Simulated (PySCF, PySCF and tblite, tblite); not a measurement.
# [Ga(NH2)4]- (GaN₄H₈−): a path driven as rotation about a bond, and NMR exchange

How fast is rotation about a bond in [Ga(NH2)4]- (GaN₄H₈−) (`[NH2][Ga-]([NH2])([NH2])[NH2]`), and when do the exchanging lines merge?

Programs: PySCF 2.14.0 with density-fitted response routines of our own, and tblite 0.8.0. All values are computed, except where a source is named. Atoms count from 0 throughout.

## (1) The molecule as given

13 atoms, charge -1, multiplicity 1; geometry from: force field or distance geometry start.

Bonds of the start (Å): Ga0–N1 1.92, Ga0–N10 1.93, Ga0–N4 1.91, Ga0–N7 1.93, N10–H11 1.02, N10–H12 1.03, N1–H2 1.04, N1–H3 1.02, N4–H5 1.02, N4–H6 1.03, N7–H8 1.02, N7–H9 1.02.

## (2) GFN2-xTB relaxation, start minimum

The job: settings as JSON, then the geometry in Å.

```
{"job": {"xc": "GFN2-xTB", "basis": "xTB", "kind": "relax"}, "charge": -1, "multiplicity": 1}
Ga     0.008500    -0.001700    -0.003100
N     -0.225700    -0.050600     1.900900
H      0.395100    -0.757600     2.341000
H      0.057700     0.838600     2.318600
N      1.833800    -0.276000    -0.506600
H      2.383600     0.575200    -0.419800
H      1.898000    -0.520600    -1.502800
N     -0.633100     1.745200    -0.522900
H     -1.479100     1.974900    -0.009100
H     -0.916600     1.759100    -1.504600
N     -0.978400    -1.410600    -0.879300
H     -0.470400    -2.291500    -0.812000
H     -1.877900    -1.583800    -0.418000
```

On the command line:

```bash
$ OMP_NUM_THREADS=1 python ens_run.py task.json out
```

This one command runs the whole study; its stages follow in the order run.

Standard output:

```text
step      E/eV     max force
  0    -467.51811    0.722
  1    -467.52948    0.108
  2    -467.52994    0.071
  3    -467.53024    0.033
  4    -467.53034    0.024
  5    -467.53037    0.018
  6    -467.53042    0.019
  7    -467.53044    0.017
  8    -467.53046    0.011
  9    -467.53047    0.011
 10    -467.53048    0.010
 11    -467.53049    0.008
 12    -467.53049    0.006
 13    -467.53050    0.007
 14    -467.53050    0.008
 15    -467.53051    0.008
 16    -467.53051    0.006
 17    -467.53052    0.003
```

Relaxing gained 0.012 eV and moved the atoms by 0.01 Å on average (rms).

## (3) Relaxed scan, rotation

The job: settings as JSON, then the geometry in Å.

```
{"job": {"xc": "GFN2-xTB", "basis": "xTB", "coordinate": [["t", [10, 0, 1, 2], 0.16666666666666666], ["t", [10, 0, 1, 3], 0.16666666666666666], ["t", [4, 0, 1, 2], 0.16666666666666666], ["t", [4, 0, 1, 3], 0.16666666666666666], ["t", [7, 0, 1, 2], 0.16666666666666666], ["t", [7, 0, 1, 3], 0.16666666666666666]], "kind": "drive"}, "charge": -1, "multiplicity": 1}
Ga     0.000487    -0.000964    -0.003165
N     -0.217980    -0.054217     1.909347
H      0.388887    -0.750420     2.339784
H      0.057644     0.833381     2.324557
N      1.835609    -0.275303    -0.516751
H      2.386225     0.576356    -0.417852
H      1.899956    -0.522129    -1.502105
N     -0.638037     1.738560    -0.526620
H     -1.480287     1.979673    -0.008309
H     -0.911965     1.761732    -1.507756
N     -0.978718    -1.410550    -0.875182
H     -0.472144    -2.291186    -0.812765
H     -1.874057    -1.584437    -0.420910
```

Standard output:

```text
point  coordinate     E/eV
  0    -25.000     -467.52561
  1    -10.000     -467.51470
  2      5.000     -467.50284
  3     20.000     -467.49298
  4     35.000     -467.48497
  5     50.000     -467.47700
  6     65.000     -467.46778
  7     80.000     -467.46184
  8     95.000     -467.45427
  9    110.000     -467.44934
 10    125.100     -467.44883
 11    140.100     -467.45234
```

The highest point is number 10, 1.8 kcal/mol above the first.

## (4) Nudged elastic band, leg 1

The job: settings as JSON, then the geometry in Å.

```
{"job": {"xc": "GFN2-xTB", "basis": "xTB", "kind": "neb"}, "charge": -1, "multiplicity": 1}
Ga     0.000487    -0.000964    -0.003165
N     -0.217980    -0.054217     1.909347
H      0.388887    -0.750420     2.339784
H      0.057644     0.833381     2.324557
N      1.835609    -0.275303    -0.516751
H      2.386225     0.576356    -0.417852
H      1.899956    -0.522129    -1.502105
N     -0.638037     1.738560    -0.526620
H     -1.480287     1.979673    -0.008309
H     -0.911965     1.761732    -1.507756
N     -0.978718    -1.410550    -0.875182
H     -0.472144    -2.291186    -0.812765
H     -1.874057    -1.584437    -0.420910
```

Standard output:

```text
image   E - E0 / eV
  0       0.0000
  1       0.0297
  2       0.0565
  3       0.0775
  4       0.0812
  5       0.0603
  6       0.0452
```

The highest point is number 4, 1.9 kcal/mol above the first.

## (5) Saddle search, leg 1

The job: settings as JSON, then the geometry in Å.

```
{"job": {"xc": "GFN2-xTB", "basis": "xTB", "kind": "saddle"}, "charge": -1, "multiplicity": 1}
Ga     0.100500    -0.002369     0.004733
N      0.204379     0.026397     1.913485
H     -0.268508     0.810105     2.356877
H     -0.126048    -0.809189     2.388359
N      1.799546    -0.489928    -0.712882
H      2.501097     0.176202    -0.395886
H      1.809549    -0.424890    -1.730360
N     -0.407417     1.787113    -0.494453
H     -1.276006     2.067130    -0.043122
H     -0.596625     1.847651    -1.493251
N     -1.121221    -1.301162    -0.744993
H     -0.654072    -2.199217    -0.842969
H     -1.965174    -1.487842    -0.205538
```

Standard output:

```text
step      E/eV     max force
  0    -467.44927   0.0502
  1    -467.44964   0.1735
  2    -467.45092   0.0592
  3    -467.45091   0.0463
  4    -467.45126   0.0477
  5    -467.45058   0.1214
  6    -467.45124   0.0220
  7    -467.45085   0.0393
  8    -467.45064   0.0607
  9    -467.45031   0.0801
 10    -467.45023   0.0355
 11    -467.45024   0.0368
 12    -467.45013   0.0938
 13    -467.45028   0.0200
 14    -467.45029   0.0024
lowest wavenumbers (cm-1): -109.2 107.0 115.3 133.5 142.8 162.7
```

Point group C1; 1 imaginary mode, 109i cm⁻¹, carried by H3, H2. Steps downhill from it reached both ends.

## (6) DFT refinement, start: B3LYP-D3(BJ)/def2-SVP

The job: settings as JSON, then the geometry in Å.

```
{"job": {"xc": "B3LYP", "basis": "def2-SVP", "kind": "refine"}, "charge": -1, "multiplicity": 1}
Ga     0.000487    -0.000964    -0.003165
N     -0.217980    -0.054217     1.909347
H      0.388887    -0.750420     2.339784
H      0.057644     0.833381     2.324557
N      1.835609    -0.275303    -0.516751
H      2.386225     0.576356    -0.417852
H      1.899956    -0.522129    -1.502105
N     -0.638037     1.738560    -0.526620
H     -1.480287     1.979673    -0.008309
H     -0.911965     1.761732    -1.507756
N     -0.978718    -1.410550    -0.875182
H     -0.472144    -2.291186    -0.812765
H     -1.874057    -1.584437    -0.420910
```

Standard output:

```text
step      E/eV     max force
  0    -58461.20923   0.3682
  1    -58461.23882   0.3352
  2    -58461.24508   0.3825
  3    -58461.23932   0.4890
  4    -58461.24908   0.1781
  5    -58461.25065   0.1985
  6    -58461.25295   0.2229
  7    -58461.25126   0.4587
  8    -58461.25404   0.1762
  9    -58461.25622   0.0844
 10    -58461.25835   0.1001
 11    -58461.25981   0.1726
 12    -58461.26139   0.1317
 13    -58461.26259   0.1651
 14    -58461.26274   0.1695
 15    -58461.26191   0.2101
 16    -58461.26313   0.1001
 17    -58461.26348   0.0876
 18    -58461.26353   0.1019
 19    -58461.26333   0.1168
 20    -58461.26372   0.0515
 21    -58461.26380   0.0336
 22    -58461.26381   0.0259
 23    -58461.26382   0.0132
```

Wall time 3.8 min (1 thread of Arm Neoverse V1, shared host); peak memory 0.6 GiB.

Relaxing gained 0.055 eV and moved the atoms by 0.23 Å on average (rms).

**DFT refinement, saddle of leg 1: B3LYP-D3(BJ)/def2-SVP**

The job: settings as JSON, then the geometry in Å.

```
{"job": {"xc": "B3LYP", "basis": "def2-SVP", "kind": "refine"}, "charge": -1, "multiplicity": 1}
Ga     0.088240    -0.016300     0.004426
N      0.238851    -0.055909     1.913694
H     -0.015764     0.829553     2.343771
H     -0.297947    -0.769482     2.400921
N      1.786428    -0.454393    -0.737106
H      2.519179     0.126464    -0.335059
H      1.833483    -0.296429    -1.742231
N     -0.458327     1.775028    -0.478830
H     -1.385144     2.011660    -0.129523
H     -0.528141     1.868397    -1.491088
N     -1.128816    -1.317511    -0.740075
H     -0.670125    -2.222990    -0.802627
H     -1.981917    -1.478089    -0.206273
```

Standard output:

```text
step      E/eV     max force
  0    -58461.15913   0.4413
  1    -58461.20790   0.2163
  2    -58461.20266   0.6104
  3    -58461.21155   0.1123
  4    -58461.21070   0.1688
  5    -58461.20757   0.1752
  6    -58461.21010   0.0992
  7    -58461.20610   0.2325
  8    -58461.21013   0.0540
  9    -58461.20968   0.2380
 10    -58461.21066   0.0920
 11    -58461.21122   0.0757
 12    -58461.21230   0.0520
 13    -58461.21288   0.1746
 14    -58461.21290   0.0705
 15    -58461.21339   0.0339
 16    -58461.21403   0.0513
 17    -58461.21406   0.0444
 18    -58461.21374   0.0500
 19    -58461.21392   0.0667
 20    -58461.21464   0.0685
 21    -58461.21521   0.0438
 22    -58461.21468   0.1182
 23    -58461.21470   0.0385
 24    -58461.21513   0.0407
```

It took 3.9 min on 1 thread of Arm Neoverse V1, shared host; peak memory 0.6 GiB.

Why it failed: The run ended before it met its thresholds. Numbers from the part that failed are no properties of the molecule.

## (7) Shieldings, start: PBE0/pcSseg-1 in acetonitrile

The job: settings as JSON, then the geometry in Å.

```
{"job": {"kind": "nmr", "xc": "PBE0", "basis": "pcSseg-1", "solvent": "acetonitrile", "pop": false}, "charge": -1, "multiplicity": 1}
Ga     0.000487    -0.000964    -0.003165
N     -0.217980    -0.054217     1.909347
H      0.388887    -0.750420     2.339784
H      0.057644     0.833381     2.324557
N      1.835609    -0.275303    -0.516751
H      2.386225     0.576356    -0.417852
H      1.899956    -0.522129    -1.502105
N     -0.638037     1.738560    -0.526620
H     -1.480287     1.979673    -0.008309
H     -0.911965     1.761732    -1.507756
N     -0.978718    -1.410550    -0.875182
H     -0.472144    -2.291186    -0.812765
H     -1.874057    -1.584437    -0.420910
```

Standard output:

```text
coarse grid: 47672 points
cycle   1  E = -2147.9172157417  dE = -5.786e-01  |g| = 1.238e+00  |ddm| = 3.273e+00
cycle   2  E = -2147.7387660296  dE =  1.784e-01  |g| = 1.571e+00  |ddm| = 1.787e+00
cycle   3  E = -2148.1367202944  dE = -3.980e-01  |g| = 8.029e-02  |ddm| = 1.076e+00
cycle   4  E = -2148.1379869513  dE = -1.267e-03  |g| = 1.187e-02  |ddm| = 6.688e-02
cycle   5  E = -2148.1380212922  dE = -3.434e-05  |g| = 1.964e-03  |ddm| = 1.501e-02
cycle   6  E = -2148.1380220403  dE = -7.481e-07  |g| = 1.201e-03  |ddm| = 3.108e-03
final grid: 100240 points
cycle   7  E = -2148.1380229434  dE =  6.226e-08  |g| = 1.507e-03  |ddm| = 1.909e-03
cycle   8  E = -2148.1380227768  dE =  1.666e-07  |g| = 1.895e-03  |ddm| = 1.989e-03
cycle   9  E = -2148.1380232248  dE = -4.480e-07  |g| = 3.413e-05  |ddm| = 1.105e-03
cycle  10  E = -2148.1380232250  dE = -2.101e-10  |g| = 8.920e-06  |ddm| = 2.787e-05
converged SCF energy = -2148.1380232250

GIAO shielding tensors (ppm)
atom      isotropic    diamagn.    paramagn.     s11        s22        s33       span
  0 Ga    1402.205    2642.718   -1240.512   1369.358   1417.739   1419.518     50.160
  1 N      271.876     320.832     -48.955    232.852    281.620    301.157     68.304
  2 H       33.008      32.657       0.351     25.297     28.449     45.278     19.981
  3 H       32.815      32.958      -0.144     24.919     29.110     44.415     19.496
  4 N      271.837     320.829     -48.992    232.743    281.701    301.068     68.325
  5 H       33.003      32.652       0.351     25.289     28.455     45.265     19.976
  6 H       32.810      32.940      -0.130     24.907     29.078     44.445     19.539
  7 N      271.956     320.824     -48.868    232.820    281.757    301.292     68.472
  8 H       32.820      32.956      -0.137     24.917     29.125     44.417     19.500
  9 H       33.002      32.649       0.352     25.283     28.443     45.278     19.995
 10 N      271.921     320.824     -48.903    232.838    281.713    301.212     68.374
 11 H       32.813      32.943      -0.130     24.908     29.080     44.451     19.543
 12 H       33.006      32.655       0.351     25.290     28.455     45.272     19.982
```

Run time: 13 s. Hardware: 1 thread of Arm Neoverse V1, shared host; peak memory 0.85 GiB.

This run: HOMO -5.99 eV, LUMO 1.35 eV.

(Continued in part 2 of 2.)
